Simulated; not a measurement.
# Al3BSb4: one candidate of a structure search, part 2 of 3

Aim: relax a trial structure of Al3BSb4 and see where it ends.

DFT PBE, scalar-relativistic, plane waves, PAW. The steps go on from the part before.

**3. Rough relaxation on the coarse mesh**

The input, input.yaml:

```yaml
crystal:
  lattice:
    - [3.9548544, 0.0, 0.0]
    - [0.0, 3.9548544, 5.59300873]
    - [0.0, -3.9548544, 5.59300873]
  atoms:
    - { symbol: Al, position: [0.5, 0.375, 0.375] }
    - { symbol: Al, position: [0.0, 0.375, 0.875] }
    - { symbol: Al, position: [0.0, 0.875, 0.375] }
    - { symbol: B, position: [0.5, 0.875, 0.875] }
    - { symbol: Sb, position: [0.0, 0.0, 0.0] }
    - { symbol: Sb, position: [0.5, 0.0, 0.5] }
    - { symbol: Sb, position: [0.5, 0.5, 0.0] }
    - { symbol: Sb, position: [0.0, 0.5, 0.5] }
basis:
  ecutwfc: 420
kpoints:
  mp_grid: { grid: [4, 4, 4] }
hamiltonian:
  xc: pbe
scf:
  occupations: { method: gaussian, width: 0.1 }
  lower_state_search: "off"
output:
  forces: true
  stress: true
  eigenvalues: true
relax:
  adjacent_minimum: "off"
  f_tol: 0.04
  max_steps: 70
  cell: { stress_tol: 0.4 }
```

Launch:

```bash
$ dft run input.yaml --threads 1 --pin off --max-ram 2560MiB --backend cpu --events-out ev --progress --plain --runs-dir out
```

Standard output:

```text
Warning: RAYON_NUM_THREADS=1 ignored (pool sized by the plan → 1); use --threads N
Engine: dft, aarch64-unknown-linux-gnu
Pseudopotentials: kind: paw
Pseudopotential: Al, paw, valence charge 3, recommended cutoff 420 eV (normal), Al.paw
Pseudopotential: B, paw, valence charge 3, recommended cutoff 420 eV (normal), B.paw
Pseudopotential: Sb, paw, valence charge 15, recommended cutoff 420 eV (normal), Sb.paw
Functional definition: PBE
  parameter kappa = 0.804
  parameter beta = 0.06672455060314922
  exchange = pbe_x(kappa = kappa, mu = beta*pi^2/3)
  correlation = pbe_c(beta = beta)
Crystal: 8 atoms, lattice volume = 174.959 Å³
Basis set: ecut = 420 eV, 3439 PW (Γ), exchange–correlation on 54×96×96 points (8 copies of the dense FFT grid, shifted against one another)
Bands: 44, of which v1, the nominal top of the filled ones, is band 36 counted from 1 (35 counted from 0)
Symmetry: 4 space group operations
Space group: Amm2 (ITA 38), of the structure as read, at distance tolerance 5.6e-5 Å
k-points: 21 of 64 (time reversal used)
Non-local potential: Al, projectors of the file, l = 0: 2, l = 1: 2, l = 2: 1
Non-local potential: B, projectors of the file, l = 0: 2, l = 1: 2, l = 2: 1
Non-local potential: Sb, projectors of the file, l = 0: 2, l = 1: 2, l = 2: 2, l = 3: 2
PAW form: soft (Blöchl's): semilocal exchange-correlation on the pseudo side does not see the compensation charge
PAW one-centre angular grid: Al, 110 points (default); XC on 64 Gauss nodes
PAW one-centre angular grid: B, 110 points (default); XC on 64 Gauss nodes
PAW one-centre angular grid: Sb, 590 points (default); XC on 64 Gauss nodes
Initial density: superposition of atomic densities (neutral atoms: chi_scale 0, normalization atom), corrected by the library's trained network
Initial wavefunctions: pseudopotential atomic-orbital guess
Functional: x = pbe(κ = 0.804, μ = 0.2195149727645171), c = pbe(β = 0.06672455060314922)
SCF iter   1: F=—  HF=-27702.340342 eV  |F-HF|=—  |Δ(HF+E_count)|=         —  Δρ=1.52e-3  dr2=7.44e-3  ethr=1.77e-3  ⟨swp⟩=7.1  Hψ=4009  notcnv=0
preconditioner: auto → Kerker (q_TF=auto, 2.353 Å⁻¹)  [metal: Δε(μ)=0.073 eV  Ē_g=8.218 eV  σ=0.100 eV  W_gap=0.38  n_scr=36 (ndim 8)  ℏωp=15.9 eV  f_vac=0.003  D(μ)=0.42/eV (n_scr^D=0)]
SCF iter   2: F=—  HF=-27702.337018 eV  |F-HF|=—  |Δ(HF+E_count)|=   3.32e-3  Δρ=1.07e-3  dr2=3.80e-3  ethr=1.03e-5  ⟨swp⟩=2.0  Hψ=1840  notcnv=0
SCF iter   3: F=—  HF=-27702.336703 eV  |F-HF|=—  |Δ(HF+E_count)|=   3.15e-4  Δρ=4.88e-4  dr2=1.24e-3  ethr=5.28e-6  ⟨swp⟩=2.2  Hψ=1297  notcnv=0
SCF iter   4: F=—  HF=-27702.336645 eV  |F-HF|=—  |Δ(HF+E_count)|=   5.81e-5  Δρ=1.84e-4  dr2=1.57e-4  ethr=1.72e-6  ⟨swp⟩=2.0  Hψ=1111  notcnv=0
SCF iter   5: F=—  HF=-27702.336647 eV  |F-HF|=—  |Δ(HF+E_count)|=   1.90e-6  Δρ=9.82e-5  dr2=3.24e-5  ethr=2.17e-7  ⟨swp⟩=2.0  Hψ=1117  notcnv=0
SCF iter   6: F=—  HF=-27702.336765 eV  |F-HF|=—  |Δ(HF+E_count)|=   1.18e-4  Δρ=2.40e-5  dr2=2.99e-6  ethr=4.50e-8  ⟨swp⟩=2.0  Hψ=1313  notcnv=0
SCF iter   7: F=—  HF=-27702.336764 eV  |F-HF|=—  |Δ(HF+E_count)|=   6.10e-7  Δρ=9.12e-6  dr2=3.99e-7  ethr=4.15e-9  ⟨swp⟩=2.0  Hψ=1628  notcnv=0
SCF iter   8: F=-27702.336764 eV  HF=-27702.336764 eV  |F-HF|=2.90e-8  |Δ(HF+E_count)|=   7.35e-8  Δρ=3.48e-6  dr2=8.05e-8  ethr=1.39e-10  ⟨swp⟩=10.6  Hψ=3868  notcnv=0
SCF 1 converged in 8 iterations: F = -27702.336764 eV  dr2 = 8.05e-8
relax step   1: F+E_penalty+E_count = -27702.33676425 eV  Δ(F+E_penalty+E_count) = +0.000e0 eV  max|allowed force component| = 3.634e0 eV/Å  Δτ_max = 0.0000 Å  P = +21.360 GPa  Ω = 174.959 Å³  (8 SCF iters, dr2 threshold 1.00e-7 eV, accepted)
Crystal: 8 atoms, lattice volume = 199.918 Å³
Basis set: ecut = 420 eV, 3879 PW (Γ), exchange–correlation on 54×96×96 points (8 copies of the dense FFT grid, shifted against one another)
Initial density: handed on by an earlier stage of this run
Initial wavefunctions: those handed on with the density
iter 1 solved again at ethr=3.61e-4 eV; its pass at ethr=3.10e-3 eV (dr2=2.60e-1 eV) is discarded
SCF iter   1: F=—  HF=-27705.256299 eV  |F-HF|=—  |Δ(HF+E_count)|=         —  Δρ=1.12e-2  dr2=2.66e-1  ethr=3.61e-4  ⟨swp⟩=1.1  Hψ=5817  notcnv=0
preconditioner: auto → Resta (q_TF=auto, 2.301 Å⁻¹)  ε∞=4.7  [insulator: Δε(μ)=0.306 eV  Ē_g=7.700 eV  σ=0.100 eV  W_gap=0.57  n_scr=36 (ndim 8)  ℏωp=14.9 eV  f_vac=0.025  D(μ)=0.52/eV (n_scr^D=0)  ε∞_Penn≈4.7]
SCF iter   2: F=—  HF=-27705.210118 eV  |F-HF|=—  |Δ(HF+E_count)|=   4.62e-2  Δρ=5.51e-3  dr2=6.13e-2  ethr=3.61e-4  ⟨swp⟩=2.2  Hψ=1374  notcnv=0
SCF iter   3: F=—  HF=-27705.210864 eV  |F-HF|=—  |Δ(HF+E_count)|=   7.46e-4  Δρ=1.64e-3  dr2=7.58e-3  ethr=8.52e-5  ⟨swp⟩=2.0  Hψ=1112  notcnv=0
SCF iter   4: F=—  HF=-27705.213898 eV  |F-HF|=—  |Δ(HF+E_count)|=   3.03e-3  Δρ=4.40e-4  dr2=9.14e-4  ethr=1.05e-5  ⟨swp⟩=2.0  Hψ=1253  notcnv=0
SCF iter   5: F=—  HF=-27705.214422 eV  |F-HF|=—  |Δ(HF+E_count)|=   5.24e-4  Δρ=1.79e-4  dr2=9.07e-5  ethr=1.27e-6  ⟨swp⟩=2.0  Hψ=1257  notcnv=0
SCF iter   6: F=—  HF=-27705.214532 eV  |F-HF|=—  |Δ(HF+E_count)|=   1.10e-4  Δρ=5.21e-5  dr2=6.38e-6  ethr=1.26e-7  ⟨swp⟩=2.0  Hψ=1681  notcnv=0
SCF iter   7: F=-27705.214539 eV  HF=-27705.214539 eV  |F-HF|=2.82e-7  |Δ(HF+E_count)|=   7.18e-6  Δρ=8.80e-6  dr2=2.43e-7  ethr=1.11e-9  ⟨swp⟩=8.7  Hψ=4674  notcnv=0
SCF 2 converged in 7 iterations: F = -27705.214539 eV  dr2 = 2.43e-7
relax step   2: F+E_penalty+E_count = -27705.21453930 eV  Δ(F+E_penalty+E_count) = -2.878e0 eV  max|allowed force component| = 4.836e-1 eV/Å  Δτ_max = 0.1917 Å  P = +5.509 GPa  Ω = 199.918 Å³  energy of the carried Pulay correction = -7.736e-3 eV  (7 SCF iters, dr2 threshold 8.00e-7 eV, accepted)
Crystal: 8 atoms, lattice volume = 214.249 Å³
Basis set: ecut = 420 eV, 4183 PW (Γ), exchange–correlation on 54×96×96 points (8 copies of the dense FFT grid, shifted against one another)
iter 1 solved again at ethr=7.51e-5 eV; its pass at ethr=3.10e-3 eV (dr2=5.41e-2 eV) is discarded
SCF iter   1: F=—  HF=-27705.466581 eV  |F-HF|=—  |Δ(HF+E_count)|=         —  Δρ=4.17e-3  dr2=5.48e-2  ethr=7.51e-5  ⟨swp⟩=1.4  Hψ=5444  notcnv=0
preconditioner: auto → Resta (q_TF=auto, 2.275 Å⁻¹)  ε∞=4.8  [insulator: Δε(μ)=0.144 eV  Ē_g=7.390 eV  σ=0.100 eV  W_gap=0.69  n_scr=36 (ndim 8)  ℏωp=14.4 eV  f_vac=0.019  D(μ)=0.29/eV (n_scr^D=0)  ε∞_Penn≈4.8]
SCF iter   2: F=—  HF=-27705.456560 eV  |F-HF|=—  |Δ(HF+E_count)|=   1.00e-2  Δρ=2.18e-3  dr2=1.56e-2  ethr=7.51e-5  ⟨swp⟩=2.0  Hψ=1021  notcnv=0
SCF iter   3: F=—  HF=-27705.455451 eV  |F-HF|=—  |Δ(HF+E_count)|=   1.11e-3  Δρ=5.86e-4  dr2=1.50e-3  ethr=2.17e-5  ⟨swp⟩=2.0  Hψ=1115  notcnv=0
SCF iter   4: F=—  HF=-27705.455843 eV  |F-HF|=—  |Δ(HF+E_count)|=   3.92e-4  Δρ=2.15e-4  dr2=2.17e-4  ethr=2.08e-6  ⟨swp⟩=2.0  Hψ=1259  notcnv=0
SCF iter   5: F=—  HF=-27705.455945 eV  |F-HF|=—  |Δ(HF+E_count)|=   1.02e-4  Δρ=7.65e-5  dr2=1.90e-5  ethr=3.02e-7  ⟨swp⟩=2.0  Hψ=1249  notcnv=0
SCF iter   6: F=—  HF=-27705.455973 eV  |F-HF|=—  |Δ(HF+E_count)|=   2.76e-5  Δρ=2.60e-5  dr2=1.60e-6  ethr=2.63e-8  ⟨swp⟩=2.0  Hψ=1575  notcnv=0
SCF iter   7: F=-27705.455975 eV  HF=-27705.455975 eV  |F-HF|=1.33e-7  |Δ(HF+E_count)|=   2.11e-6  Δρ=4.76e-6  dr2=7.41e-8  ethr=1.11e-9  ⟨swp⟩=8.5  Hψ=4102  notcnv=0
SCF 3 converged in 7 iterations: F = -27705.455975 eV  dr2 = 7.41e-8
relax step   3: F+E_penalty+E_count = -27705.45597508 eV  Δ(F+E_penalty+E_count) = -2.414e-1 eV  max|allowed force component| = 6.991e-1 eV/Å  Δτ_max = 0.0633 Å  P = +0.729 GPa  Ω = 214.249 Å³  energy of the carried Pulay correction = -1.173e-2 eV  (7 SCF iters, dr2 threshold 8.00e-7 eV, accepted)
Crystal: 8 atoms, lattice volume = 216.481 Å³
Basis set: ecut = 420 eV, 4241 PW (Γ), exchange–correlation on 54×96×96 points (8 copies of the dense FFT grid, shifted against one another)
iter 1 solved again at ethr=1.45e-5 eV; its pass at ethr=3.10e-3 eV (dr2=1.04e-2 eV) is discarded
SCF iter   1: F=—  HF=-27705.506415 eV  |F-HF|=—  |Δ(HF+E_count)|=         —  Δρ=2.36e-3  dr2=1.06e-2  ethr=1.45e-5  ⟨swp⟩=1.4  Hψ=5460  notcnv=0
preconditioner: auto → Resta (q_TF=auto, 2.271 Å⁻¹)  ε∞=4.8  [insulator: Δε(μ)=0.189 eV  Ē_g=7.349 eV  σ=0.100 eV  W_gap=0.54  n_scr=36 (ndim 8)  ℏωp=14.3 eV  f_vac=0.014  D(μ)=0.50/eV (n_scr^D=0)  ε∞_Penn≈4.8]
SCF iter   2: F=—  HF=-27705.504905 eV  |F-HF|=—  |Δ(HF+E_count)|=   1.51e-3  Δρ=1.32e-3  dr2=3.99e-3  ethr=1.45e-5  ⟨swp⟩=1.0  Hψ=924  notcnv=0
SCF iter   3: F=—  HF=-27705.504312 eV  |F-HF|=—  |Δ(HF+E_count)|=   5.94e-4  Δρ=1.65e-4  dr2=9.82e-5  ethr=5.55e-6  ⟨swp⟩=2.0  Hψ=1209  notcnv=0
SCF iter   4: F=—  HF=-27705.504257 eV  |F-HF|=—  |Δ(HF+E_count)|=   5.44e-5  Δρ=7.57e-5  dr2=1.96e-5  ethr=1.36e-7  ⟨swp⟩=2.0  Hψ=1246  notcnv=0
SCF iter   5: F=—  HF=-27705.504267 eV  |F-HF|=—  |Δ(HF+E_count)|=   9.60e-6  Δρ=2.81e-5  dr2=3.07e-6  ethr=2.72e-8  ⟨swp⟩=2.0  Hψ=1254  notcnv=0
SCF iter   6: F=-27705.504268 eV  HF=-27705.504268 eV  |F-HF|=1.52e-7  |Δ(HF+E_count)|=   1.23e-6  Δρ=8.14e-6  dr2=2.36e-7  ethr=1.11e-9  ⟨swp⟩=8.2  Hψ=4100  notcnv=0
SCF 4 converged in 6 iterations: F = -27705.504268 eV  dr2 = 2.36e-7
relax step   4: F+E_penalty+E_count = -27705.50426809 eV  Δ(F+E_penalty+E_count) = -4.829e-2 eV  max|allowed force component| = 9.126e-2 eV/Å  Δτ_max = 0.0771 Å  P = -0.017 GPa  Ω = 216.481 Å³  energy of the carried Pulay correction = -1.233e-2 eV  (6 SCF iters, dr2 threshold 8.00e-7 eV, accepted)
Crystal: 8 atoms, lattice volume = 216.398 Å³
Basis set: ecut = 420 eV, 4229 PW (Γ), exchange–correlation on 54×96×96 points (8 copies of the dense FFT grid, shifted against one another)
iter 1 solved again at ethr=6.96e-7 eV; its pass at ethr=3.10e-3 eV (dr2=5.01e-4 eV) is discarded
SCF iter   1: F=—  HF=-27705.508101 eV  |F-HF|=—  |Δ(HF+E_count)|=         —  Δρ=5.11e-4  dr2=6.66e-4  ethr=6.96e-7  ⟨swp⟩=3.0  Hψ=4888  notcnv=0
preconditioner: auto → Resta (q_TF=auto, 2.271 Å⁻¹)  ε∞=4.8  [insulator: Δε(μ)=0.213 eV  Ē_g=7.351 eV  σ=0.100 eV  W_gap=0.57  n_scr=36 (ndim 8)  ℏωp=14.3 eV  f_vac=0.012  D(μ)=0.47/eV (n_scr^D=0)  ε∞_Penn≈4.8]
SCF iter   2: F=—  HF=-27705.508006 eV  |F-HF|=—  |Δ(HF+E_count)|=   9.49e-5  Δρ=2.97e-4  dr2=2.25e-4  ethr=6.96e-7  ⟨swp⟩=1.2  Hψ=929  notcnv=0
SCF iter   3: F=—  HF=-27705.507887 eV  |F-HF|=—  |Δ(HF+E_count)|=   1.20e-4  Δρ=4.39e-5  dr2=9.05e-6  ethr=3.12e-7  ⟨swp⟩=2.0  Hψ=1187  notcnv=0
SCF iter   4: F=—  HF=-27705.507886 eV  |F-HF|=—  |Δ(HF+E_count)|=   6.84e-7  Δρ=1.68e-5  dr2=9.84e-7  ethr=1.26e-8  ⟨swp⟩=2.0  Hψ=1248  notcnv=0
SCF iter   5: F=-27705.507886 eV  HF=-27705.507886 eV  |F-HF|=2.62e-8  |Δ(HF+E_count)|=   3.25e-7  Δρ=5.43e-6  dr2=1.04e-7  ethr=7.23e-10  ⟨swp⟩=7.1  Hψ=3654  notcnv=0
SCF 5 converged in 5 iterations: F = -27705.507886 eV  dr2 = 1.04e-7
relax step   5: F+E_penalty+E_count = -27705.50788623 eV  Δ(F+E_penalty+E_count) = -3.618e-3 eV  max|allowed force component| = 3.078e-2 eV/Å  Δτ_max = 0.0128 Å  P = +0.031 GPa  Ω = 216.398 Å³  energy of the carried Pulay correction = -1.231e-2 eV  (5 SCF iters, dr2 threshold 5.21e-7 eV, accepted)
Basis set: ecut = 420 eV, 4229 PW (Γ), exchange–correlation on 60×100×100 points (8 copies of the dense FFT grid, shifted against one another)
Initial wavefunctions: pseudopotential atomic-orbital guess (no wavefunctions were taken with the density)
iter 1 solved again at ethr=8.28e-7 eV; its pass at ethr=3.10e-3 eV (dr2=5.96e-4 eV) is discarded
SCF iter   1: F=—  HF=-27705.531403 eV  |F-HF|=—  |Δ(HF+E_count)|=         —  Δρ=2.05e-4  dr2=1.51e-5  ethr=8.28e-7  ⟨swp⟩=3.0  Hψ=5959  notcnv=0
preconditioner: auto → Resta (q_TF=auto, 2.271 Å⁻¹)  ε∞=4.8  [insulator: Δε(μ)=0.217 eV  Ē_g=7.351 eV  σ=0.100 eV  W_gap=0.55  n_scr=36 (ndim 8)  ℏωp=14.3 eV  f_vac=0.011  D(μ)=0.46/eV (n_scr^D=0)  ε∞_Penn≈4.8]
SCF iter   2: F=—  HF=-27705.531704 eV  |F-HF|=—  |Δ(HF+E_count)|=   3.01e-4  Δρ=1.10e-4  dr2=3.53e-6  ethr=2.10e-8  ⟨swp⟩=2.0  Hψ=1261  notcnv=0
SCF iter   3: F=—  HF=-27705.531802 eV  |F-HF|=—  |Δ(HF+E_count)|=   9.86e-5  Δρ=1.99e-5  dr2=2.66e-7  ethr=4.90e-9  ⟨swp⟩=2.0  Hψ=1262  notcnv=0
SCF iter   4: F=—  HF=-27705.531804 eV  |F-HF|=—  |Δ(HF+E_count)|=   1.77e-6  Δρ=3.98e-6  dr2=2.17e-8  ethr=3.69e-10  ⟨swp⟩=2.0  Hψ=1262  notcnv=0
SCF iter   5: F=-27705.531804 eV  HF=-27705.531804 eV  |F-HF|=5.86e-10  |Δ(HF+E_count)|=   4.77e-8  Δρ=5.02e-7  dr2=7.56e-10  ethr=7.11e-12  ⟨swp⟩=7.1  Hψ=3725  notcnv=0
SCF 6 converged in 5 iterations: F = -27705.531804 eV  dr2 = 7.56e-10
relax step   6: F+E_penalty+E_count = -27705.53180416 eV  Δ(F+E_penalty+E_count) = -2.392e-2 eV  max|allowed force component| = 2.908e-2 eV/Å  Δτ_max = 0.0000 Å  P = +0.164 GPa  Ω = 216.398 Å³  stress off target by 2.37e-1 GPa  SCF on the basis re-selected at this cell (its energy is not comparable with the rows above)  (5 SCF iters)
basis re-selected at this cell: Δ(F+E_penalty+E_count) = -2.392e-2 eV, ΔP = +0.134 GPa vs the last step (what re-selecting the basis moved, of the pressure what is left beyond the Pulay correction that the steps carried, after the strain that the cell walked since its last selection, with what the two solves' SCF thresholds leave and, on support functions, any second-order correction that the steps lacked; it is no measure of the basis error at this ecutwfc). The dense FFT grid was sized anew with the basis: this SCF ran on 30×50×50 points, the steps before it on 27×48×48, so part of this shift can come from that change (see relax.cell in the input reference). This SCF's stress stands 2.37e-1 GPa from its target on what of the cell is left free (relax.cell.stress_tol is 4.00e-1 GPa) and its largest allowed force component is 2.91e-2 eV/Å (relax.f_tol is 4.00e-2 eV/Å): within both
SCF converged after 5 iterations
Free energy (F): -27705.531804 eV
Harris-Foulkes:  -27705.531804 eV  (|F-HF|=5.86e-10)
Internal energy: -27705.529484 eV  (E = F + TS)
E sigma→0 (E₀):  -27705.530644 eV
Entropy (-TS):   -0.002320 eV (-0.290 meV/atom)
Fermi energy:    6.832548 eV
--- Per-component energies (eV) ---
  E_band       = -804.457253
  E_kinetic    = 937.642444
  E_local      = -7684.838500  (includes V_loc(G=0)·N_el)
  E_nonlocal   = 1498.837906
  E_hartree    = 3476.888843
  E_xc         = -700.024838
  E_vxc        = -503.654546  (∫ρ·V_xc dr)
  E_paw        = -19790.273953  (= ΣΔE_a)
  E_vpaw       = -2006.222153  (= ΣTr[D̂ρ^β])
  E_aug_tail   = -0.000014  (compensation charges beyond the density's cutoff)
  E_ewald      = -5443.761372
  E_smearing   = -0.002320  (= −TS)
  E_closure    = -0.000000  (closes the sum)
  Σ components = -27705.531804   (vs F -27705.531804, Δ=0.00e0)
--- Forces (eV/Å), atoms counted from 1 ---
  atom   1  Al     0.00000000    -0.00000000     0.02031289
  atom   2  Al     0.00000000     0.02571419     0.00246213
  atom   3  Al     0.00000000    -0.02571419     0.00246213
  atom   4  B      0.00000000    -0.00000000     0.02908326
  atom   5  Sb    -0.00000000     0.00000000    -0.02000223
  atom   6  Sb    -0.00000000     0.00836498    -0.01594376
  atom   7  Sb    -0.00000000    -0.00836498    -0.01594376
  atom   8  Sb    -0.00000000     0.00000000    -0.00242746
  max |Σ_I F_I| component: 3.20e-6 eV/Å
--- Stress (GPa, compression-positive) ---
        0.051184       0.000000       0.000000
        0.000000       0.237299       0.000000
        0.000000       0.000000       0.204929
  P = ⅓ Tr σ = 0.1645 GPa (1.645 kbar)
--- Band table (eV; the first three rows and the last of 21) ---
  k-point 0: bands = ["-22.0567", "-22.0567", "-22.0448", "-22.0269", "-22.0253", "-21.7836", "-21.7777", "-21.7727", "-21.7649", "-21.7644", "-21.7641", "-21.7453", "-21.7449", "-21.7407", "-21.7389", "-21.4250", "-21.4207", "-21.4194", "-21.4020", "-21.3942", "-4.5429", "-2.9387", "-2.8291", "-2.1724", "0.3164", "1.0019", "1.0912", "4.0121", "4.1410", "5.4133", "5.4834", "5.6428", "5.9254", "6.5745", "6.7577", "6.8172", "6.8224", "7.7595", "8.0557", "8.1089", "8.7444", "9.4172", "9.4461", "9.5711"]
  k-point 1: bands = ["-22.0567", "-22.0567", "-22.0448", "-22.0269", "-22.0253", "-21.7834", "-21.7778", "-21.7722", "-21.7649", "-21.7649", "-21.7641", "-21.7453", "-21.7449", "-21.7407", "-21.7390", "-21.4250", "-21.4207", "-21.4194", "-21.4020", "-21.3943", "-4.4087", "-3.2593", "-2.7719", "-2.3014", "0.5509", "1.2886", "1.6282", "3.7240", "4.1142", "4.5953", "5.2890", "5.3006", "5.6535", "5.9150", "6.5756", "6.6116", "7.0399", "8.1281", "8.6259", "8.8258", "9.0399", "9.6823", "9.7666", "9.9679"]
  k-point 2: bands = ["-22.0567", "-22.0567", "-22.0448", "-22.0269", "-22.0253", "-21.7831", "-21.7780", "-21.7716", "-21.7656", "-21.7649", "-21.7641", "-21.7452", "-21.7450", "-21.7406", "-21.7391", "-21.4250", "-21.4207", "-21.4194", "-21.4020", "-21.3943", "-4.1748", "-3.6493", "-2.6399", "-2.5016", "0.7813", "1.5980", "2.6641", "3.4296", "3.7484", "3.9072", "4.2549", "5.0860", "5.7617", "6.0308", "6.3435", "6.3666", "7.1546", "8.5122", "8.6998", "8.8572", "9.7918", "9.9477", "10.2383", "10.6327"]
  k-point 20: bands = ["-22.0582", "-22.0517", "-22.0447", "-22.0267", "-22.0254", "-21.7821", "-21.7768", "-21.7721", "-21.7667", "-21.7656", "-21.7633", "-21.7421", "-21.7411", "-21.7407", "-21.7402", "-21.4248", "-21.4213", "-21.4165", "-21.3996", "-21.3956", "-3.2007", "-2.7995", "-2.2167", "-2.1753", "0.0340", "0.9740", "1.0814", "1.1263", "4.0106", "4.0735", "4.2262", "4.4595", "5.4001", "5.7249", "5.8175", "5.9538", "7.3002", "7.6238", "7.8567", "7.9830", "8.2105", "8.2311", "10.1575", "10.3610"]
--- Relaxed structure (5 steps of the walk, 5 accepted, 1 SCFs on fresh bases) ---
  F+E_penalty+E_count = -27705.53180416 eV   max|allowed force component| = 2.908e-2 eV/Å   (the final SCF, on the basis selected at the relaxed cell)
  cell:  # Å, volume = 216.3980 Å³
    - [4.257267256825496, 1.0673406294822894e-32, 9.728370611240451e-17]
    - [1.37579936589684e-16, 4.2418837103492315, 5.9914723012963655]
    - [1.37579936589684e-16, -4.2418837103492315, 5.9914723012963655]
  atoms:
    - { symbol: Al, position: [0.5, 0.37300864979010784, 0.37300864979010784] }
    - { symbol: Al, position: [4.2243407507432746e-19, 0.375173460101613, 0.8766202095332105] }
    - { symbol: Al, position: [4.2243407507432746e-19, 0.8766202095332105, 0.375173460101613] }
    - { symbol: B, position: [0.5, 0.8732374927144223, 0.8732374927144223] }
    - { symbol: Sb, position: [-8.363421356508362e-18, -0.017755687591921213, -0.017755687591921213] }
    - { symbol: Sb, position: [0.5, -0.012008037013598927, 0.5323156493847832] }
    - { symbol: Sb, position: [0.5, 0.5323156493847832, -0.012008037013598927] }
    - { symbol: Sb, position: [-2.787245020489363e-19, 0.4994082630813832, 0.4994082630813832] }
```

Wall time 1.9 min (1 thread of Arm Neoverse V1, shared host); peak memory 0.47 GiB.

Step by step:

| step | energy from step 1 (eV/cell) | largest force component (eV/Å) | pressure (GPa) | volume (Å³) |
| --- | --- | --- | --- | --- |
| 1 | 0.0000 | 3.6338 | 21.36 | 174.96 |
| 2 | -2.8778 | 0.4836 | 5.51 | 199.92 |
| 3 | -3.1192 | 0.6991 | 0.73 | 214.25 |
| 4 | -3.1675 | 0.0913 | -0.02 | 216.48 |
| 5 | -3.1711 | 0.0308 | 0.03 | 216.40 |
| 6 | -3.1950 | 0.0291 | 0.16 | 216.40 |

Step 1 is the start. Step 6 repeats the geometry before it on a plane-wave basis chosen anew for that cell, so its energy need not be comparable with the rows above.

Lengths and angles in the start's conventional setting:

|  | before | after | change |
| --- | --- | --- | --- |
| a (Å) | 3.955 | 4.257 | +7.6 % |
| b (Å) | 7.910 | 8.484 | +7.3 % |
| c (Å) | 11.186 | 11.983 | +7.1 % |
| volume (Å³/atom) | 21.87 | 27.05 | +23.7 % |
| shortest distance (Å) | 2.422 | 2.361 | -2.5 % |
| space group (0.01 Å) | Amm2 | Amm2 | same |

Forces and stress were held to the start's 4 operations: a distortion of lower symmetry was not tested.

(Part 2 of 3 ends here.)
